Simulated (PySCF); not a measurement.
# CdO⁺ at other levels of theory, part 2 of 3

PySCF 2.14.0; each run moves one setting of the base script, with the edits that it forces.

## Step 3: RHF

Edit 1 changes SCF type: ROHF → RHF.

Input file input.py:

```python
from pyscf import gto, scf, mcscf

mol = gto.M(
    atom='Cd 0 0 0; O 0 0 1.953',
    basis='def2-svpd',
    ecp={'Cd': 'def2-svpd'},
    charge=1,
    spin=1,
    verbose=4,
)
mf = scf.RHF(mol)
mf.kernel()
mc = mcscf.CASCI(mf, 8, 7)
mc.kernel()
mc.analyze()
mf.dip_moment()
print('orbital energies (hartree):', mf.mo_energy[..., max(0, mol.nelec[1]-3):mol.nelec[0]+3].round(4))
```

Launch:

```
$ OMP_NUM_THREADS=1 python input.py
```

What it wrote:

```text
[... 36 set-up lines left out, the same as in an earlier log ...]
init E= -226.674763244844
  HOMO = -0.817232912026028  LUMO = -0.72576940207189  gap/eV = 2.48885
cycle= 1 E= -240.886730968944  delta_E= -14.2  |g|= 1.36  |ddm|= 2.29
  HOMO = -0.645430464490755  LUMO = -0.242711963851786  gap/eV = 10.95853
cycle= 2 E= -241.039591622569  delta_E= -0.153  |g|= 0.97  |ddm|= 1.75
  HOMO = -0.379856020797174  LUMO = -0.277849034162585  gap/eV = 2.77575
cycle= 3 E= -241.252856684659  delta_E= -0.213  |g|= 0.154  |ddm|= 0.645
  HOMO = -0.454480252883975  LUMO = -0.281324060987878  gap/eV = 4.71182
cycle= 4 E= -241.262363219695  delta_E= -0.00951  |g|= 0.0812  |ddm|= 0.186
  HOMO = -0.419461522327062  LUMO = -0.278723922608883  gap/eV = 3.82967
cycle= 5 E= -241.264305217301  delta_E= -0.00194  |g|= 0.0269  |ddm|= 0.0507
  HOMO = -0.407022602344238  LUMO = -0.280144389685343  gap/eV = 3.45253
cycle= 6 E= -241.265010613883  delta_E= -0.000705  |g|= 0.00826  |ddm|= 0.0577
  HOMO = -0.404929792180596  LUMO = -0.281047446832005  gap/eV = 3.37101
cycle= 7 E= -241.265082784495  delta_E= -7.22e-05  |g|= 0.00501  |ddm|= 0.0295
  HOMO = -0.404483301027323  LUMO = -0.281371992290993  gap/eV = 3.35003
cycle= 8 E= -241.265123335854  delta_E= -4.06e-05  |g|= 0.000766  |ddm|= 0.0168
  HOMO = -0.404273359266689  LUMO = -0.281401210456995  gap/eV = 3.34352
cycle= 9 E= -241.265123863987  delta_E= -5.28e-07  |g|= 0.000189  |ddm|= 0.00219
  HOMO = -0.404265101305612  LUMO = -0.281419331361505  gap/eV = 3.34280
cycle= 10 E= -241.265123889056  delta_E= -2.51e-08  |g|= 5.28e-05  |ddm|= 0.000454
  HOMO = -0.404274483376927  LUMO = -0.281418400417071  gap/eV = 3.34308
cycle= 11 E= -241.265123891271  delta_E= -2.21e-09  |g|= 1.21e-05  |ddm|= 0.000192
  HOMO = -0.40427227537868  LUMO = -0.281418821177965  gap/eV = 3.34301
cycle= 12 E= -241.265123891377  delta_E= -1.06e-10  |g|= 3.16e-06  |ddm|= 4.3e-05
  HOMO = -0.404272818087257  LUMO = -0.281418684416458  gap/eV = 3.34303
Extra cycle  E= -241.265123891384  delta_E= -7.11e-12  |g|= 1.5e-06  |ddm|= 1.66e-05
converged SCF energy = -241.265123891384

******** <class 'pyscf.mcscf.casci.CASCI'> ********
CAS (4e+3e, 8o), ncore = 10, nvir = 39
natorb = False
canonicalization = True
sorting_mo_energy = False
******** <class 'pyscf.fci.direct_spin1.FCISolver'> ********
max. cycles = 200
conv_tol = 1e-08
davidson only = False
linear dependence = 1e-12
level shift = 0.001
max iter space = 12
nroots = 1
pspace_size = 400
spin = None
Density matrix diagonal elements [1.99959958e+00 1.99549974e+00 1.96724148e+00 9.99334099e-01
 2.93501267e-02 1.05156015e-03 4.40143762e-03 3.52197678e-03]
CASCI converged
CASCI E = -241.274203521572  E(CI) = -15.6059245806205  S^2 = 0.7500000
Natural occ [1.99964012e+00 1.99572704e+00 1.97204233e+00 9.99348638e-01
 2.78786745e-02 4.17413455e-03 1.03702170e-03 1.52040715e-04]
Natural orbital (expansion on meta-Lowdin AOs) in CAS space
               #1        #2        #3        #4        #5
0 Cd 4s          0.00239  -0.00000   0.01374  -0.00000  -0.01515
0 Cd 5s          0.10784  -0.00000   0.43045  -0.00000  -0.85569
0 Cd 6s         -0.01313   0.00000  -0.05829   0.00000  -0.10364
0 Cd 7s         -0.01879   0.00000  -0.05168   0.00000  -0.01941
0 Cd 8s         -0.00876  -0.00000   0.04645  -0.00000  -0.01985
0 Cd 4px         0.01920  -0.00000   0.01827  -0.00000   0.04339
0 Cd 4py        -0.00000  -0.00123  -0.00000  -0.02733   0.00000
0 Cd 4pz         0.00000  -0.03636   0.00000   0.00093  -0.00000
0 Cd 5px         0.02312  -0.00000   0.03730  -0.00000   0.05626
0 Cd 5py         0.00000   0.00016   0.00000   0.00203  -0.00000
0 Cd 5pz        -0.00000   0.00479  -0.00000  -0.00007   0.00000
0 Cd 6px        -0.03203   0.00000  -0.01906  -0.00000  -0.13288
0 Cd 6py        -0.00000  -0.00248  -0.00000  -0.03083   0.00000
0 Cd 6pz        -0.00000   0.07315  -0.00000  -0.00104   0.00000
0 Cd 7px         0.11918   0.00000   0.07761  -0.00000   0.02348
0 Cd 7py         0.00000   0.00075  -0.00000   0.01715   0.00000
0 Cd 7pz        -0.00000   0.02215   0.00000  -0.00058  -0.00000
0 Cd 4dxy       -0.00000   0.16261  -0.00000  -0.00372  -0.00000
0 Cd 4dyz        0.87010   0.00000   0.12816  -0.00000   0.15134
0 Cd 4dz^2      -0.00000  -0.00551  -0.00000  -0.10984  -0.00000
0 Cd 4dxz        0.04686  -0.00000   0.00141  -0.00000  -0.00213
0 Cd 4dx2-y2    -0.00361  -0.00000  -0.00005   0.00000   0.00007
0 Cd 5dxy        0.00000  -0.04418   0.00000   0.00102  -0.00000
0 Cd 5dyz        0.36709   0.00000   0.07022  -0.00000   0.06921
0 Cd 5dz^2       0.00000   0.00150   0.00000   0.03015  -0.00000
0 Cd 5dxz       -0.02477  -0.00000   0.00089   0.00000  -0.00113
0 Cd 5dx2-y2     0.00012  -0.00000   0.00010  -0.00000  -0.00014
0 Cd 4f-3        0.00000  -0.00000  -0.00000   0.00000   0.00000
0 Cd 4f-2        0.00002   0.00000   0.00001  -0.00000  -0.00001
0 Cd 4f-1       -0.00000   0.00772  -0.00000  -0.00022  -0.00000
0 Cd 4f+0       -0.01377   0.00000  -0.00915   0.00000  -0.00465
0 Cd 4f+1        0.00000   0.00026   0.00000   0.00651   0.00000
0 Cd 4f+2       -0.00030   0.00000  -0.00015   0.00000   0.00019
0 Cd 4f+3       -0.00000  -0.00000   0.00000  -0.00000  -0.00000
1 O 1s           0.00031   0.00000  -0.00029   0.00000  -0.00102
1 O 2s          -0.13779  -0.00000   0.15737  -0.00000  -0.11374
1 O 3s           0.06904   0.00000   0.01590   0.00000  -0.12530
1 O 4s          -0.04894  -0.00000   0.00953   0.00000   0.03122
1 O 2px          0.00000   0.03319   0.00000   0.99080   0.00000
1 O 2py         -0.00000   0.97973  -0.00000  -0.03356  -0.00000
1 O 2pz         -0.19953  -0.00000   0.86392  -0.00000   0.39585
1 O 3px          0.00000   0.00130   0.00000  -0.00592  -0.00000
1 O 3py         -0.00000   0.03834  -0.00000   0.00020   0.00000
1 O 3pz          0.00225  -0.00000   0.03871  -0.00000   0.12162
1 O 4px         -0.00000  -0.00045   0.00000  -0.02124  -0.00000
1 O 4py          0.00000  -0.01329  -0.00000   0.00072   0.00000
1 O 4pz          0.09761  -0.00000  -0.02759   0.00000  -0.02939
1 O 3dxy        -0.00003  -0.00000  -0.00000  -0.00000  -0.00007
1 O 3dyz         0.00000  -0.03206   0.00000   0.00111  -0.00000
1 O 3dz^2        0.02622   0.00000  -0.04229   0.00000  -0.03291
1 O 3dxz        -0.00000  -0.00109  -0.00000  -0.03279   0.00000
1 O 3dx2-y2      0.00249  -0.00000   0.00003   0.00000   0.00103
1 O 4dxy        -0.00003   0.00000   0.00005  -0.00000  -0.00017
1 O 4dyz         0.00000  -0.02602   0.00000   0.00082  -0.00000
1 O 4dz^2       -0.02399   0.00000  -0.03504   0.00000  -0.04505
1 O 4dxz        -0.00000  -0.00088  -0.00000  -0.02427   0.00000
1 O 4dx2-y2      0.00462  -0.00000  -0.00074   0.00000   0.00242
               #6        #7        #8
0 Cd 4s          0.00000  -0.00000   0.00133
0 Cd 5s          0.00000  -0.00000   0.05565
0 Cd 6s         -0.00000  -0.00000  -0.02868
0 Cd 7s         -0.00000   0.00000  -0.05751
0 Cd 8s         -0.00000  -0.00000   0.01378
0 Cd 4px         0.00000   0.00000  -0.02660
0 Cd 4py        -0.00432  -0.12878  -0.00000
0 Cd 4pz        -0.12755   0.00436   0.00000
0 Cd 5px        -0.00000  -0.00000   0.06430
0 Cd 5py         0.00463   0.13597   0.00000
0 Cd 5pz         0.13674  -0.00461  -0.00000
0 Cd 6px        -0.00000   0.00000  -0.22546
0 Cd 6py        -0.03088  -0.91400  -0.00000
0 Cd 6pz         0.91166  -0.03096  -0.00000
0 Cd 7px         0.00000   0.00000  -0.90748
0 Cd 7py        -0.00641  -0.18891  -0.00000
0 Cd 7pz        -0.18937   0.00640   0.00000
0 Cd 4dxy       -0.08479   0.00255   0.00000
0 Cd 4dyz       -0.00000  -0.00000   0.16252
0 Cd 4dz^2       0.00287   0.07536   0.00000
0 Cd 4dxz       -0.00000  -0.00000  -0.00132
0 Cd 4dx2-y2     0.00000   0.00000   0.00001
0 Cd 5dxy       -0.09208   0.00320   0.00000
0 Cd 5dyz        0.00000   0.00000  -0.10007
0 Cd 5dz^2       0.00312   0.09454   0.00000
0 Cd 5dxz       -0.00000  -0.00000  -0.00124
0 Cd 5dx2-y2     0.00000  -0.00000  -0.00013
0 Cd 4f-3        0.00003  -0.00000  -0.00000
0 Cd 4f-2        0.00000   0.00000  -0.00001
0 Cd 4f-1       -0.00630   0.00021   0.00000
0 Cd 4f+0       -0.00000   0.00000  -0.00306
0 Cd 4f+1       -0.00021  -0.00613  -0.00000
0 Cd 4f+2       -0.00000   0.00000   0.00015
0 Cd 4f+3        0.00000   0.00003   0.00000
1 O 1s           0.00000  -0.00000  -0.00044
1 O 2s           0.00000  -0.00000   0.00351
1 O 3s           0.00000  -0.00000   0.03472
1 O 4s           0.00000  -0.00000   0.26663
1 O 2px         -0.00234  -0.02596  -0.00000
1 O 2py         -0.06903   0.00088   0.00000
1 O 2pz         -0.00000  -0.00000   0.01657
1 O 3px          0.00433   0.12705   0.00000
1 O 3py          0.12772  -0.00430  -0.00000
1 O 3pz          0.00000   0.00000   0.01635
1 O 4px          0.00542   0.16210   0.00000
1 O 4py          0.16004  -0.00549  -0.00000
1 O 4pz          0.00000  -0.00000   0.01568
1 O 3dxy         0.00000   0.00000  -0.00014
1 O 3dyz        -0.07575   0.00259   0.00000
1 O 3dz^2        0.00000   0.00000  -0.02288
1 O 3dxz        -0.00257  -0.07651  -0.00000
1 O 3dx2-y2     -0.00000  -0.00000   0.00209
1 O 4dxy         0.00000   0.00000  -0.00030
1 O 4dyz        -0.16959   0.00578   0.00000
1 O 4dz^2        0.00000   0.00000  -0.05745
1 O 4dxz        -0.00574  -0.17058  -0.00000
1 O 4dx2-y2     -0.00000  -0.00000   0.00438
<mo_coeff-mcscf|mo_coeff-hf>  1      1        0.99999999
<mo_coeff-mcscf|mo_coeff-hf>  2      2        0.99999584
<mo_coeff-mcscf|mo_coeff-hf>  3      3        0.99999880
<mo_coeff-mcscf|mo_coeff-hf>  4      5        0.99999540
<mo_coeff-mcscf|mo_coeff-hf>  5      4        0.99999878
<mo_coeff-mcscf|mo_coeff-hf>  6      6        0.99999867
<mo_coeff-mcscf|mo_coeff-hf>  7      7        0.99999878
<mo_coeff-mcscf|mo_coeff-hf>  8      10       0.99999880
<mo_coeff-mcscf|mo_coeff-hf>  9      8        0.99999912
<mo_coeff-mcscf|mo_coeff-hf>  10     9        1.00000000
<mo_coeff-mcscf|mo_coeff-hf>  11     11       1.00000000
<mo_coeff-mcscf|mo_coeff-hf>  12     12       1.00000000
<mo_coeff-mcscf|mo_coeff-hf>  13     13       1.00000000
<mo_coeff-mcscf|mo_coeff-hf>  14     14       1.00000000
<mo_coeff-mcscf|mo_coeff-hf>  15     15       1.00000000
<mo_coeff-mcscf|mo_coeff-hf>  16     16       1.00000000
<mo_coeff-mcscf|mo_coeff-hf>  17     17       1.00000000
<mo_coeff-mcscf|mo_coeff-hf>  18     18       1.00000000
<mo_coeff-mcscf|mo_coeff-hf>  19     19       0.99925534
<mo_coeff-mcscf|mo_coeff-hf>  20     20       0.99706337
<mo_coeff-mcscf|mo_coeff-hf>  21     21       0.99817536
<mo_coeff-mcscf|mo_coeff-hf>  22     23       0.99901345
<mo_coeff-mcscf|mo_coeff-hf>  23     22       0.99709260
<mo_coeff-mcscf|mo_coeff-hf>  24     24       0.99820110
<mo_coeff-mcscf|mo_coeff-hf>  25     25       0.99838193
<mo_coeff-mcscf|mo_coeff-hf>  26     26       0.99863259
<mo_coeff-mcscf|mo_coeff-hf>  27     27       0.99820803
<mo_coeff-mcscf|mo_coeff-hf>  28     28       0.99820601
<mo_coeff-mcscf|mo_coeff-hf>  29     29       0.99931492
<mo_coeff-mcscf|mo_coeff-hf>  30     30       0.99931705
<mo_coeff-mcscf|mo_coeff-hf>  31     31       0.99820199
<mo_coeff-mcscf|mo_coeff-hf>  32     32       0.99820791
<mo_coeff-mcscf|mo_coeff-hf>  33     33       0.99552693
<mo_coeff-mcscf|mo_coeff-hf>  34     34       0.99937808
<mo_coeff-mcscf|mo_coeff-hf>  35     35       0.99938333
<mo_coeff-mcscf|mo_coeff-hf>  36     36       0.99521524
<mo_coeff-mcscf|mo_coeff-hf>  37     37       0.99910350
<mo_coeff-mcscf|mo_coeff-hf>  38     38       0.99910900
<mo_coeff-mcscf|mo_coeff-hf>  39     39       0.99898312
<mo_coeff-mcscf|mo_coeff-hf>  40     40       0.99992107
<mo_coeff-mcscf|mo_coeff-hf>  41     41       0.99991009
<mo_coeff-mcscf|mo_coeff-hf>  42     42       0.99994011
<mo_coeff-mcscf|mo_coeff-hf>  43     43       0.99988634
<mo_coeff-mcscf|mo_coeff-hf>  44     44       0.99999572
<mo_coeff-mcscf|mo_coeff-hf>  45     45       0.99999919
<mo_coeff-mcscf|mo_coeff-hf>  46     46       0.99999933
<mo_coeff-mcscf|mo_coeff-hf>  47     47       0.99953435
<mo_coeff-mcscf|mo_coeff-hf>  48     48       0.99955112
<mo_coeff-mcscf|mo_coeff-hf>  49     49       0.99977185
<mo_coeff-mcscf|mo_coeff-hf>  50     50       0.99983651
<mo_coeff-mcscf|mo_coeff-hf>  51     51       0.99788996
<mo_coeff-mcscf|mo_coeff-hf>  52     53       0.99954906
<mo_coeff-mcscf|mo_coeff-hf>  53     52       0.99940911
<mo_coeff-mcscf|mo_coeff-hf>  54     54       0.99977191
<mo_coeff-mcscf|mo_coeff-hf>  55     55       0.99983641
<mo_coeff-mcscf|mo_coeff-hf>  56     56       0.99801594
<mo_coeff-mcscf|mo_coeff-hf>  57     57       1.00000000
** Largest CI components **
  [alpha occ-orbitals] [beta occ-orbitals]            CI coefficient
  [0 1 2 3]            [0 1 2]                         0.986956468798
 ** Mulliken pop on meta-lowdin orthogonal AOs  **
 ** Mulliken pop  **
pop of  0 Cd 4s           1.81794
pop of  0 Cd 5s           0.46512
pop of  0 Cd 6s           0.01024
pop of  0 Cd 7s           0.06296
pop of  0 Cd 8s           0.11258
pop of  0 Cd 4px          1.98007
pop of  0 Cd 4py          1.72237
pop of  0 Cd 4pz          1.72472
pop of  0 Cd 5px          0.00712
pop of  0 Cd 5py          0.13517
pop of  0 Cd 5pz          0.13515
pop of  0 Cd 6px          0.00948
pop of  0 Cd 6py          0.04108
pop of  0 Cd 6pz          0.05351
pop of  0 Cd 7px          0.04469
pop of  0 Cd 7py          0.10666
pop of  0 Cd 7pz          0.10733
pop of  0 Cd 4dxy         1.58439
pop of  0 Cd 4dyz         1.57703
pop of  0 Cd 4dz^2        1.56644
pop of  0 Cd 4dxz         1.55192
pop of  0 Cd 4dx2-y2      1.99748
pop of  0 Cd 5dxy         0.34136
pop of  0 Cd 5dyz         0.29083
pop of  0 Cd 5dz^2        0.34316
pop of  0 Cd 5dxz         0.43476
pop of  0 Cd 5dx2-y2      0.00238
pop of  0 Cd 4f-3         0.00000
pop of  0 Cd 4f-2         0.00006
pop of  0 Cd 4f-1         0.00033
pop of  0 Cd 4f+0         0.00057
pop of  0 Cd 4f+1         0.00026
pop of  0 Cd 4f+2         0.00007
pop of  0 Cd 4f+3         0.00000
pop of  1 O 1s            1.99999
pop of  1 O 2s            1.96439
pop of  1 O 3s            0.01685
pop of  1 O 4s            0.01010
pop of  1 O 2px           1.00669
pop of  1 O 2py           1.96790
pop of  1 O 2pz           1.58143
pop of  1 O 3px           0.02163
pop of  1 O 3py           0.02407
pop of  1 O 3pz           0.01073
pop of  1 O 4px           0.00290
pop of  1 O 4py           0.00299
pop of  1 O 4pz           0.02447
pop of  1 O 3dxy          0.00001
pop of  1 O 3dyz          0.01888
pop of  1 O 3dz^2         0.00636
pop of  1 O 3dxz          0.01765
pop of  1 O 3dx2-y2       0.00246
pop of  1 O 4dxy          0.00007
pop of  1 O 4dyz          0.03812
pop of  1 O 4dz^2         0.00674
pop of  1 O 4dxz          0.03752
pop of  1 O 4dx2-y2       0.01081
 ** Mulliken atomic charges  **
charge of    0Cd =      1.77276
charge of    1O =     -0.77276
Mulliken spin population analysis on meta-Lowdin AOs:
 ** Mulliken pop on meta-lowdin orthogonal AOs  **
 ** Mulliken pop  **
pop of  0 Cd 4s          -0.00003
pop of  0 Cd 5s          -0.04970
pop of  0 Cd 6s           0.00090
pop of  0 Cd 7s           0.00012
pop of  0 Cd 8s          -0.00013
pop of  0 Cd 4px          0.00013
pop of  0 Cd 4py          0.00076
pop of  0 Cd 4pz         -0.00016
pop of  0 Cd 5px          0.00030
pop of  0 Cd 5py          0.00002
pop of  0 Cd 5pz         -0.00003
pop of  0 Cd 6px          0.00040
pop of  0 Cd 6py          0.00167
pop of  0 Cd 6pz         -0.00241
pop of  0 Cd 7px          0.00113
pop of  0 Cd 7py          0.00032
pop of  0 Cd 7pz          0.00014
pop of  0 Cd 4dxy         0.00051
pop of  0 Cd 4dyz         0.00383
pop of  0 Cd 4dz^2        0.01193
pop of  0 Cd 4dxz        -0.00000
pop of  0 Cd 4dx2-y2     -0.00000
pop of  0 Cd 5dxy        -0.00014
pop of  0 Cd 5dyz         0.00095
pop of  0 Cd 5dz^2        0.00091
pop of  0 Cd 5dxz         0.00000
pop of  0 Cd 5dx2-y2     -0.00000
pop of  0 Cd 4f-3         0.00000
pop of  0 Cd 4f-2        -0.00000
pop of  0 Cd 4f-1         0.00000
pop of  0 Cd 4f+0         0.00001
pop of  0 Cd 4f+1         0.00004
pop of  0 Cd 4f+2        -0.00000
pop of  0 Cd 4f+3         0.00000
pop of  1 O 1s            0.00000
pop of  1 O 2s           -0.00227
pop of  1 O 3s           -0.00029
pop of  1 O 4s           -0.00002
pop of  1 O 2px           0.97151
pop of  1 O 2py           0.00419
pop of  1 O 2pz           0.05228
pop of  1 O 3px           0.00005
pop of  1 O 3py          -0.00017
pop of  1 O 3pz           0.00072
pop of  1 O 4px           0.00046
pop of  1 O 4py           0.00007
pop of  1 O 4pz           0.00011
pop of  1 O 3dxy          0.00000
pop of  1 O 3dyz         -0.00008
pop of  1 O 3dz^2         0.00019
pop of  1 O 3dxz          0.00107
pop of  1 O 3dx2-y2       0.00000
pop of  1 O 4dxy         -0.00000
pop of  1 O 4dyz         -0.00016
pop of  1 O 4dz^2         0.00022
pop of  1 O 4dxz          0.00061
pop of  1 O 4dx2-y2      -0.00000
 ** Mulliken atomic charges  **
charge of    0Cd =     20.02852
charge of    1O =      6.97148
spop of 0 Cd 4s        -0.00003
spop of 0 Cd 5s        -0.04970
spop of 0 Cd 6s         0.00090
spop of 0 Cd 7s         0.00012
spop of 0 Cd 8s        -0.00013
spop of 0 Cd 4px        0.00013
spop of 0 Cd 4py        0.00076
spop of 0 Cd 4pz       -0.00016
spop of 0 Cd 5px        0.00030
spop of 0 Cd 5py        0.00002
spop of 0 Cd 5pz       -0.00003
spop of 0 Cd 6px        0.00040
spop of 0 Cd 6py        0.00167
spop of 0 Cd 6pz       -0.00241
spop of 0 Cd 7px        0.00113
spop of 0 Cd 7py        0.00032
spop of 0 Cd 7pz        0.00014
spop of 0 Cd 4dxy       0.00051
spop of 0 Cd 4dyz       0.00383
spop of 0 Cd 4dz^2      0.01193
spop of 0 Cd 4dxz      -0.00000
spop of 0 Cd 4dx2-y2   -0.00000
spop of 0 Cd 5dxy      -0.00014
spop of 0 Cd 5dyz       0.00095
spop of 0 Cd 5dz^2      0.00091
spop of 0 Cd 5dxz       0.00000
spop of 0 Cd 5dx2-y2   -0.00000
spop of 0 Cd 4f-3       0.00000
spop of 0 Cd 4f-2      -0.00000
spop of 0 Cd 4f-1       0.00000
spop of 0 Cd 4f+0       0.00001
spop of 0 Cd 4f+1       0.00004
spop of 0 Cd 4f+2      -0.00000
spop of 0 Cd 4f+3       0.00000
spop of 1 O 1s          0.00000
spop of 1 O 2s         -0.00227
spop of 1 O 3s         -0.00029
spop of 1 O 4s         -0.00002
spop of 1 O 2px         0.97151
spop of 1 O 2py         0.00419
spop of 1 O 2pz         0.05228
spop of 1 O 3px         0.00005
spop of 1 O 3py        -0.00017
spop of 1 O 3pz         0.00072
spop of 1 O 4px         0.00046
spop of 1 O 4py         0.00007
spop of 1 O 4pz         0.00011
spop of 1 O 3dxy        0.00000
spop of 1 O 3dyz       -0.00008
spop of 1 O 3dz^2       0.00019
spop of 1 O 3dxz        0.00107
spop of 1 O 3dx2-y2     0.00000
spop of 1 O 4dxy       -0.00000
spop of 1 O 4dyz       -0.00016
spop of 1 O 4dz^2       0.00022
spop of 1 O 4dxz        0.00061
spop of 1 O 4dx2-y2    -0.00000
Mulliken atomic spins:
spin of  0Cd =     -0.02852
spin of  1O =      1.02852

WARN: System has nonzero charge 1; the dipole moment is origin-dependent.
Location of origin: [0. 0. 0.]

Dipole moment(X, Y, Z, Debye):  0.00000, -0.00000, -5.01250
orbital energies (hartree): [-1.0649 -0.6837 -0.6796 -0.4043 -0.2814 -0.1455 -0.144 ]
```

Wall time 1.4 s (1 thread of Arm Neoverse V1, shared host).

Outcome: E(SCF) = -241.265124 Eh (no change), 12 cycles, E(CAS) − E(SCF) = -0.00908 Eh.

For an open shell PySCF turns the restricted class into the restricted open-shell one, so both scripts run the same method.

Natural occupations of the active orbitals: 2.00, 2.00, 1.97, 1.00, 0.03, 0.00, 0.00, 0.00. All lie within 0.1 of a whole number.

(Part 2 of 3 ends here.)
